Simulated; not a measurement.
**Li2Sc3Be4GaCu2: random occupations of a lattice**

The task, for Li2Sc3Be4GaCu2: place the elements on a lattice in several ways and compare the relaxed cells.

Method: DFT PBE, scalar-relativistic, plane waves, PAW.

## 1. Starting point

The cell holds 12 atoms (Be4Cu2GaLi2Sc3): a = 5.627 Å, b = 5.627 Å, c = 6.892 Å, α = 90.00°, β = 90.00°, γ = 120.00°.

The sites of an ideal fcc lattice, at a guessed lattice constant, take 2 Cu, 1 Ga, 2 Li, 3 Sc, 4 Be (sublattices apart by semicolons), with a shake of 0.02 Å. Warren-Cowley parameters of the first shell (negative: unlike neighbours preferred): Be-Cu +0.00, Be-Ga -0.25, Be-Li -0.38, Be-Sc -0.33, Cu-Ga -0.50, Cu-Li -0.25. In a cell this small the draw can fall short of the order aimed at.

As a file:

```
Li Be Sc Cu Ga
1.0
    -3.97906   -3.97906    0.00000
     0.00000    3.97906    3.97906
    -3.97906    3.97906   -3.97906
Li Be Sc Cu Ga
2 4 3 2 1
Cartesian
  -5.9498 5.9577 -0.0026
  -5.9362 2.0139 0.0282
  -3.9761 -3.9512 0.0188
  -3.9992 2.0143 -1.9598
  -4.0009 -0.0007 0.0084
  -3.9724 3.9844 -0.0164
  -5.9761 0.0051 -1.9764
  -2.0123 -0.0009 1.9865
  -2.0223 3.9540 1.9898
  -7.9395 1.9867 -1.9987
  -3.9571 1.9826 1.9774
  -1.9838 2.0053 0.0159
```

## 2. Relaxation without symmetry, coarse mesh

Cell and atoms move without symmetry, on a coarse mesh with loose thresholds.

Input file input.yaml:

```yaml
crystal:
  lattice:
    - [-3.9790572, -3.9790572, 0.0]
    - [0.0, 3.9790572, 3.9790572]
    - [-3.9790572, 3.9790572, -3.9790572]
  atoms:
    - { symbol: Li, position: [0.4975350871, 0.9970725501, 0.997736971] }
    - { symbol: Li, position: [0.8282309698, 0.6707232819, 0.6636423262] }
    - { symbol: Be, position: [0.9987402541, 0.0052313798, 0.0005056041] }
    - { symbol: Be, position: [0.3371184423, 0.1754113197, 0.6679347412] }
    - { symbol: Be, position: [0.6710937344, 0.3365205719, 0.3344082044] }
    - { symbol: Be, position: [0.3303900536, 0.663807232, 0.6679335372] }
    - { symbol: Sc, position: [0.8352588092, 0.1699236778, 0.6666289011] }
    - { symbol: Sc, position: [0.5036362836, 0.5013173388, 0.0020855773] }
    - { symbol: Sc, position: [0.1742804632, 0.8340167066, 0.3339552306] }
    - { symbol: Cu, position: [0.9963610976, 0.4966730106, 0.998967683] }
    - { symbol: Cu, position: [0.6625395201, 0.8288758967, 0.3319323379] }
    - { symbol: Ga, position: [0.1657137501, 0.3368355083, 0.3328475831] }
  symmetry: { detect: false }
basis:
  ecutwfc: 420
kpoints:
  mp_grid: { grid: [3, 3, 2], shift: [0.0, 0.0, 0.5] }
hamiltonian:
  xc: pbe
scf:
  occupations: { method: gaussian, width: 0.1 }
  lower_state_search: "off"
output:
  forces: true
  stress: true
  eigenvalues: true
relax:
  adjacent_minimum: "off"
  f_tol: 0.04
  max_steps: 50
  cell: { stress_tol: 0.3 }
```

Run with:

```sh
$ dft run input.yaml --threads 4 --pin off --max-ram 9216MiB --backend cpu --events-out ev --progress --plain --runs-dir out
```

Standard output, cut to the lines that bear on the results:

```text
Warning: RAYON_NUM_THREADS=4 ignored (pool sized by the plan → 4); use --threads N
[...]
Pseudopotentials: kind: paw
Pseudopotential: Li, paw, valence charge 3, recommended cutoff 420 eV (normal), Li.paw
Pseudopotential: Be, paw, valence charge 2, recommended cutoff 420 eV (normal), Be.paw
Pseudopotential: Sc, paw, valence charge 11, recommended cutoff 420 eV (normal), Sc.paw
Pseudopotential: Cu, paw, valence charge 19, recommended cutoff 420 eV (normal), Cu.paw
Pseudopotential: Ga, paw, valence charge 13, recommended cutoff 420 eV (normal), Ga.paw
Functional definition: PBE
[...]
Crystal: 12 atoms, lattice volume = 189.000 Å³
[...]
relax step  10: F+E_penalty+E_count = -24221.44986744 eV  Δ(F+E_penalty+E_count) = -1.306e-2 eV  max|allowed force component| = 1.396e-1 eV/Å  Δτ_max = 0.0693 Å  P = +0.161 GPa  Ω = 176.926 Å³  energy of the carried Pulay correction = +2.460e-3 eV  (8 SCF iters, dr2 threshold 1.20e-6 eV, accepted)
relax step  11: F+E_penalty+E_count = -24221.46082648 eV  Δ(F+E_penalty+E_count) = -1.096e-2 eV  max|allowed force component| = 9.370e-2 eV/Å  Δτ_max = 0.0751 Å  P = -0.181 GPa  Ω = 177.542 Å³  energy of the carried Pulay correction = +2.331e-3 eV  (8 SCF iters, dr2 threshold 1.20e-6 eV, accepted)
relax step  12: F+E_penalty+E_count = -24221.46646510 eV  Δ(F+E_penalty+E_count) = -5.639e-3 eV  max|allowed force component| = 3.665e-2 eV/Å  Δτ_max = 0.0364 Å  P = -0.019 GPa  Ω = 177.090 Å³  energy of the carried Pulay correction = +2.426e-3 eV  (8 SCF iters, dr2 threshold 5.49e-7 eV, accepted)
```

## 3. The log goes on: elements placed on the fcc lattice with unlike neighbours

Output, continued:

```text
relax step  13: F+E_penalty+E_count = -24221.46902570 eV  Δ(F+E_penalty+E_count) = -2.561e-3 eV  max|allowed force component| = 2.984e-2 eV/Å  Δτ_max = 0.0320 Å  P = +0.016 GPa  Ω = 176.943 Å³  energy of the carried Pulay correction = +2.457e-3 eV  (9 SCF iters, accepted)
relax step  14: F+E_penalty+E_count = -24221.47647234 eV  Δ(F+E_penalty+E_count) = -7.447e-3 eV  max|allowed force component| = 7.262e-2 eV/Å  Δτ_max = 0.0822 Å  P = +0.102 GPa  Ω = 176.566 Å³  energy of the carried Pulay correction = +2.536e-3 eV  (11 SCF iters, accepted)
relax step  15: F+E_penalty+E_count = -24221.46022136 eV  Δ(F+E_penalty+E_count) = +1.625e-2 eV  max|allowed force component| = 2.631e-1 eV/Å  Δτ_max = 0.1951 Å  P = +0.373 GPa  Ω = 175.829 Å³  energy of the carried Pulay correction = +2.692e-3 eV  (10 SCF iters, dr2 threshold 3.44e-7 eV, rejected (line search))
relax step  16: F+E_penalty+E_count = -24221.48944595 eV  Δ(F+E_penalty+E_count) = -1.297e-2 eV  max|allowed force component| = 6.657e-2 eV/Å  Δτ_max = 0.0800 Å  P = -0.142 GPa  Ω = 176.910 Å³  energy of the carried Pulay correction = +2.464e-3 eV  (11 SCF iters, accepted)
relax step  17: F+E_penalty+E_count = -24221.49694955 eV  Δ(F+E_penalty+E_count) = -7.504e-3 eV  max|allowed force component| = 5.414e-2 eV/Å  Δτ_max = 0.0962 Å  P = -0.066 GPa  Ω = 176.506 Å³  energy of the carried Pulay correction = +2.549e-3 eV  (8 SCF iters, dr2 threshold 3.82e-7 eV, accepted)
relax step  18: F+E_penalty+E_count = -24221.49874688 eV  Δ(F+E_penalty+E_count) = -1.797e-3 eV  max|allowed force component| = 6.391e-2 eV/Å  Δτ_max = 0.0618 Å  P = -0.042 GPa  Ω = 176.434 Å³  energy of the carried Pulay correction = +2.564e-3 eV  (9 SCF iters, dr2 threshold 3.20e-7 eV, accepted)
relax step  19: F+E_penalty+E_count = -24221.50058127 eV  Δ(F+E_penalty+E_count) = -1.834e-3 eV  max|allowed force component| = 2.620e-2 eV/Å  Δτ_max = 0.0161 Å  P = +0.018 GPa  Ω = 176.406 Å³  energy of the carried Pulay correction = +2.570e-3 eV  (6 SCF iters, dr2 threshold 2.55e-7 eV, accepted)
Basis set: ecut = 420 eV, 3451 PW (Γ), exchange–correlation on 72×80×96 points (8 copies of the dense FFT grid, shifted against one another)
Initial wavefunctions: pseudopotential atomic-orbital guess (no wavefunctions were taken with the density)
iter 1 solved again at ethr=6.08e-6 eV; its pass at ethr=3.10e-3 eV (dr2=5.96e-3 eV) is discarded
SCF iter   1: F=—  HF=-24221.496735 eV  |F-HF|=—  |Δ(HF+E_count)|=         —  Δρ=7.52e-4  dr2=2.87e-5  ethr=6.08e-6  ⟨swp⟩=2.0  Hψ=3154  notcnv=0
eigensolver tolerance schedule: the retry pair's looser diagonalisation over-reported the residual by 206.61 of it (diagonalisation noise at 0.68 of the residual, at the tolerance the schedule requests for it); recorded, not acted on — ethr = c·dr2/N_el stays at c = 1.0e-1
preconditioner: auto → Kerker (q_TF=auto, 2.474 Å⁻¹)  [metal: Δε(μ)=0.027 eV  Ē_g=6.931 eV  σ=0.100 eV  W_gap=0.15  n_scr=44 (ndim 8)  ℏωp=20.5 eV  f_vac=0.000  D(μ)=7.85/eV (n_scr^D=66)]
SCF iter   2: F=—  HF=-24221.499277 eV  |F-HF|=—  |Δ(HF+E_count)|=   2.54e-3  Δρ=4.13e-4  dr2=3.42e-5  ethr=2.93e-8  ⟨swp⟩=2.0  Hψ=992  notcnv=0
SCF iter   3: F=—  HF=-24221.500042 eV  |F-HF|=—  |Δ(HF+E_count)|=   7.65e-4  Δρ=1.13e-4  dr2=9.31e-7  ethr=2.93e-8  ⟨swp⟩=2.0  Hψ=635  notcnv=0
SCF iter   4: F=—  HF=-24221.500127 eV  |F-HF|=—  |Δ(HF+E_count)|=   8.53e-5  Δρ=4.91e-6  dr2=2.68e-8  ethr=9.50e-10  ⟨swp⟩=2.0  Hψ=992  notcnv=0
SCF iter   5: F=—  HF=-24221.500127 eV  |F-HF|=—  |Δ(HF+E_count)|=   1.10e-7  Δρ=4.42e-6  dr2=2.54e-8  ethr=2.73e-11  ⟨swp⟩=2.0  Hψ=994  notcnv=0
SCF iter   6: F=—  HF=-24221.500127 eV  |F-HF|=—  |Δ(HF+E_count)|=   4.78e-9  Δρ=2.45e-6  dr2=5.50e-9  ethr=2.59e-11  ⟨swp⟩=2.0  Hψ=779  notcnv=0
SCF iter   7: F=-24221.500127 eV  HF=-24221.500127 eV  |F-HF|=2.33e-10  |Δ(HF+E_count)|=   6.96e-9  Δρ=4.66e-7  dr2=5.03e-10  ethr=4.41e-12  ⟨swp⟩=4.4  Hψ=1768  notcnv=0
SCF 20 converged in 7 iterations: F = -24221.500127 eV  dr2 = 5.03e-10
relax step  20: F+E_penalty+E_count = -24221.50012703 eV  Δ(F+E_penalty+E_count) = +4.542e-4 eV  max|allowed force component| = 2.608e-2 eV/Å  Δτ_max = 0.0000 Å  P = +0.036 GPa  Ω = 176.406 Å³  stress off target by 1.01e-1 GPa  SCF on the basis re-selected at this cell (its energy is not comparable with the rows above)  (7 SCF iters)
basis re-selected at this cell: Δ(F+E_penalty+E_count) = +4.542e-4 eV, ΔP = +0.018 GPa vs the last step (what re-selecting the basis moved, of the pressure what is left beyond the Pulay correction that the steps carried, after the strain that the cell walked since its last selection, with what the two solves' SCF thresholds leave and, on support functions, any second-order correction that the steps lacked; it is no measure of the basis error at this ecutwfc). The dense FFT grid was sized anew with the basis: this SCF ran on 36×40×48 points, the steps before it on 40×40×48, so part of this shift can come from that change (see relax.cell in the input reference). This SCF's stress stands 1.01e-1 GPa from its target on what of the cell is left free (relax.cell.stress_tol is 3.00e-1 GPa) and its largest allowed force component is 2.61e-2 eV/Å (relax.f_tol is 4.00e-2 eV/Å): within both
SCF converged after 7 iterations
Free energy (F): -24221.500127 eV
Harris-Foulkes:  -24221.500127 eV  (|F-HF|=2.33e-10)
Internal energy: -24221.460874 eV  (E = F + TS)
E sigma→0 (E₀):  -24221.480501 eV
Entropy (-TS):   -0.039253 eV (-3.271 meV/atom)
Fermi energy:    8.689852 eV
--- Per-component energies (eV) ---
  E_band       = -1706.693373
  E_kinetic    = 1618.534942
  E_local      = -17763.097234  (includes V_loc(G=0)·N_el)
  E_nonlocal   = 1390.927930
  E_hartree    = 7753.372694
  E_xc         = -660.685416
  E_vxc        = -786.135003  (∫ρ·V_xc dr)
  E_paw        = -8449.937856  (= ΣΔE_a)
  E_vpaw       = -1673.668879  (= ΣTr[D̂ρ^β])
  E_aug_tail   = 0.000494  (compensation charges beyond the density's cutoff)
  E_ewald      = -8110.576427
  E_smearing   = -0.039253  (= −TS)
  E_closure    = 0.000000  (closes the sum)
  Σ components = -24221.500127   (vs F -24221.500127, Δ=0.00e0)
--- Forces (eV/Å), atoms counted from 1 ---
  atom   1  Li    -0.00639834    -0.00315931    -0.01074457
  atom   2  Li     0.01286836     0.00422530    -0.01487495
  atom   3  Be     0.01276934    -0.01106522    -0.01413695
  atom   4  Be    -0.02130579     0.00615030     0.00203283
  atom   5  Be     0.00672584    -0.01398244    -0.00962121
  atom   6  Be    -0.00679076    -0.01007240    -0.00825441
  atom   7  Sc     0.00695654     0.01224924     0.01093006
  atom   8  Sc    -0.01954639     0.00633940     0.02608340
  atom   9  Sc    -0.00282414    -0.01006857     0.01674109
  atom  10  Cu    -0.00740584     0.00490760    -0.01368995
  atom  11  Cu     0.00579096    -0.00766486     0.00845665
  atom  12  Ga     0.01916057     0.02213396     0.00708372
  max |Σ_I F_I| component: 6.98e-6 eV/Å
--- Stress (GPa, compression-positive) ---
        0.052657       0.019720       0.031955
        0.019720      -0.021980       0.000705
        0.031955       0.000705       0.078003
  P = ⅓ Tr σ = 0.0362 GPa (0.362 kbar)
--- Band table (eV; the first three rows and the last of 9) ---
  k-point 0: bands = ["-104.4769", "-104.3319", "-61.8851", "-61.8327", "-61.7716", "-61.7243", "-61.7064", "-61.6243", "-40.6844", "-40.6756", "-40.6010", "-37.0203", "-36.7635", "-19.3838", "-19.3530", "-19.3382", "-19.3200", "-19.3073", "-19.2777", "-19.2601", "-19.2373", "-19.1662", "-5.8890", "-5.8652", "-5.8582", "-5.8408", "-5.8301", "0.1291", "3.0431", "4.4153", "4.6867", "4.9548", "5.0015", "5.0920", "5.2163", "5.3133", "5.4183", "5.5223", "5.5590", "5.7750", "6.1973", "6.4112", "6.6255", "7.0073", "7.6004", "7.7742", "7.9382", "8.1210", "8.2560", "8.3736", "8.6227", "9.3582", "9.4113", "9.9275", "10.3817", "10.7060", "10.9635", "11.3752", "11.5289", "11.6095", "11.8196"]
  k-point 1: bands = ["-104.4769", "-104.3319", "-61.8851", "-61.8327", "-61.7716", "-61.7243", "-61.7064", "-61.6243", "-40.6841", "-40.6758", "-40.6010", "-37.0204", "-36.7635", "-19.3839", "-19.3546", "-19.3356", "-19.3195", "-19.3162", "-19.2720", "-19.2611", "-19.2356", "-19.1666", "-5.8890", "-5.8624", "-5.8579", "-5.8392", "-5.8298", "0.6169", "3.0600", "3.4835", "4.6476", "4.8002", "4.9747", "5.0309", "5.1679", "5.2914", "5.4540", "5.5018", "5.5314", "5.6314", "5.8137", "6.2912", "6.6525", "6.8953", "7.3766", "7.5896", "8.1958", "8.3916", "8.7136", "8.9101", "9.1068", "9.4250", "9.7765", "10.0816", "10.2813", "10.5995", "10.8792", "11.1285", "11.4418", "11.5769", "11.9304"]
  k-point 2: bands = ["-104.4769", "-104.3319", "-61.8851", "-61.8327", "-61.7716", "-61.7243", "-61.7064", "-61.6243", "-40.6844", "-40.6755", "-40.6010", "-37.0204", "-36.7635", "-19.3847", "-19.3524", "-19.3410", "-19.3202", "-19.3023", "-19.2851", "-19.2586", "-19.2357", "-19.1650", "-5.8890", "-5.8624", "-5.8579", "-5.8391", "-5.8298", "0.5987", "3.1321", "3.4833", "4.6673", "4.7880", "4.9120", "5.0785", "5.2684", "5.3690", "5.4003", "5.4795", "5.5196", "5.6738", "5.8179", "5.9869", "6.4546", "6.8583", "7.4157", "7.8123", "8.1866", "8.4957", "8.6995", "9.0210", "9.2285", "9.5919", "9.7066", "9.9784", "10.4518", "10.5217", "10.7793", "11.0116", "11.3754", "11.6285", "11.7970"]
  k-point 8: bands = ["-104.4769", "-104.3319", "-61.8851", "-61.8327", "-61.7716", "-61.7243", "-61.7064", "-61.6243", "-40.6840", "-40.6755", "-40.6012", "-37.0204", "-36.7635", "-19.3856", "-19.3568", "-19.3410", "-19.3208", "-19.3079", "-19.2758", "-19.2617", "-19.2365", "-19.1633", "-5.8893", "-5.8659", "-5.8569", "-5.8388", "-5.8299", "0.5863", "3.0236", "3.6774", "4.7031", "4.7895", "4.9875", "5.1383", "5.2109", "5.3235", "5.4176", "5.4526", "5.5542", "5.6312", "5.8182", "6.2677", "6.5811", "6.9890", "7.4009", "7.6978", "7.9820", "8.1711", "8.4098", "8.7610", "9.1262", "9.5421", "9.8610", "10.1416", "10.4228", "10.5390", "11.0450", "11.2034", "11.2262", "11.6209", "11.9023"]
--- Relaxed structure (19 steps of the walk, 18 accepted, 1 SCFs on fresh bases) ---
  F+E_penalty+E_count = -24221.50012703 eV   max|allowed force component| = 2.608e-2 eV/Å   (the final SCF, on the basis selected at the relaxed cell)
  cell:  # Å, volume = 176.4063 Å³
    - [-3.5684485795956733, -3.7260251879476116, -0.3598553373563687]
    - [0.12567342819007332, 3.9602070971139067, 4.380326651549226]
    - [-3.9611241229844643, 3.758845393980034, -4.304638376605427]
  atoms:
    - { symbol: Li, position: [0.3029329789122964, 0.9159679626197498, 0.9205975712916539] }
    - { symbol: Li, position: [0.9454992658500144, 0.7450492787134515, 0.6796311826557155] }
    - { symbol: Be, position: [0.8492371622039327, 0.025395518491305877, 0.05866819432176332] }
    - { symbol: Be, position: [0.3766860833253862, 0.2402217019799705, 0.6119939839292332] }
    - { symbol: Be, position: [0.7248398185686594, 0.41405513960310253, 0.40039274017480087] }
    - { symbol: Be, position: [0.414710174207308, 0.6256949850131357, 0.6029529563513742] }
    - { symbol: Sc, position: [0.8349757706081433, 0.18483574460182906, 0.6932272101050903] }
    - { symbol: Sc, position: [0.4465958453443401, 0.4869536008190382, -0.03235544415183425] }
    - { symbol: Sc, position: [0.3202633249687652, 0.8803089058088829, 0.32047549206981607] }
    - { symbol: Cu, position: [0.875150164039964, 0.4163663000891711, 1.0878573505484161] }
    - { symbol: Cu, position: [0.753132012163623, 0.7784906189758853, 0.3222086871454171] }
    - { symbol: Ga, position: [0.15687586490756733, 0.3030687174844783, 0.33292877265855336] }
```

Wall time 3 min (4 threads of Intel Xeon at 2.50GHz (Skylake/Cascade Lake), shared host); peak memory 0.69 GiB.

Relaxation path:

```
step  energy from step 1 (eV/cell)  largest force component (eV/Å)  pressure (GPa)  volume (Å³)
   1                        0.0000                          0.3545           -4.02       189.00
   2                       -0.2640                          0.3542            1.35       174.13
   3                       -0.4444                          0.2381            1.09       174.72
   4                       -0.7890                          0.4916            0.74       176.09
   5                       -1.1062                          0.6214            0.39       177.80
   6                       -1.3409                          0.3734           -0.88       181.26
   7                       -1.6243                          0.2716           -0.63       180.16
   8                       -1.7076                          0.5522            0.40       177.40
   9                       -1.8188                          0.1836           -0.27       177.55
  10                       -1.8319                          0.1396            0.16       176.93
  11                       -1.8428                          0.0937           -0.18       177.54
  12                       -1.8485                          0.0367           -0.02       177.09
  13                       -1.8510                          0.0298            0.02       176.94
  14                       -1.8585                          0.0726            0.10       176.57
 15x                       -1.8422                          0.2631            0.37       175.83
  16                       -1.8715                          0.0666           -0.14       176.91
  17                       -1.8790                          0.0541           -0.07       176.51
  18                       -1.8808                          0.0639           -0.04       176.43
  19                       -1.8826                          0.0262            0.02       176.41
  20                       -1.8821                          0.0261            0.04       176.41
```

Step 1 is the start. Step 20 repeats the geometry before on a plane-wave basis chosen anew for that cell, so the energy can jump there without any move; the table keeps such jumps. 1 step was tried and not accepted (15; marked x where the table lists them).

| input's cell | before | after | change |
| --- | --- | --- | --- |
| a (Å) | 5.627 | 5.172 | -8.1 % |
| b (Å) | 5.627 | 5.906 | +5.0 % |
| c (Å) | 6.892 | 6.953 | +0.9 % |
| α (°) | 90.00 | 96.25 | +6.25° |
| β (°) | 90.00 | 87.32 | -2.68° |
| γ (°) | 120.00 | 123.32 | +3.32° |
| volume (Å³/atom) | 15.75 | 14.70 | -6.7 % |

The atom that moved most is Li1, by 1.00 Å, apart from the change of the cell.

(Part 1 of 3 ends here.)
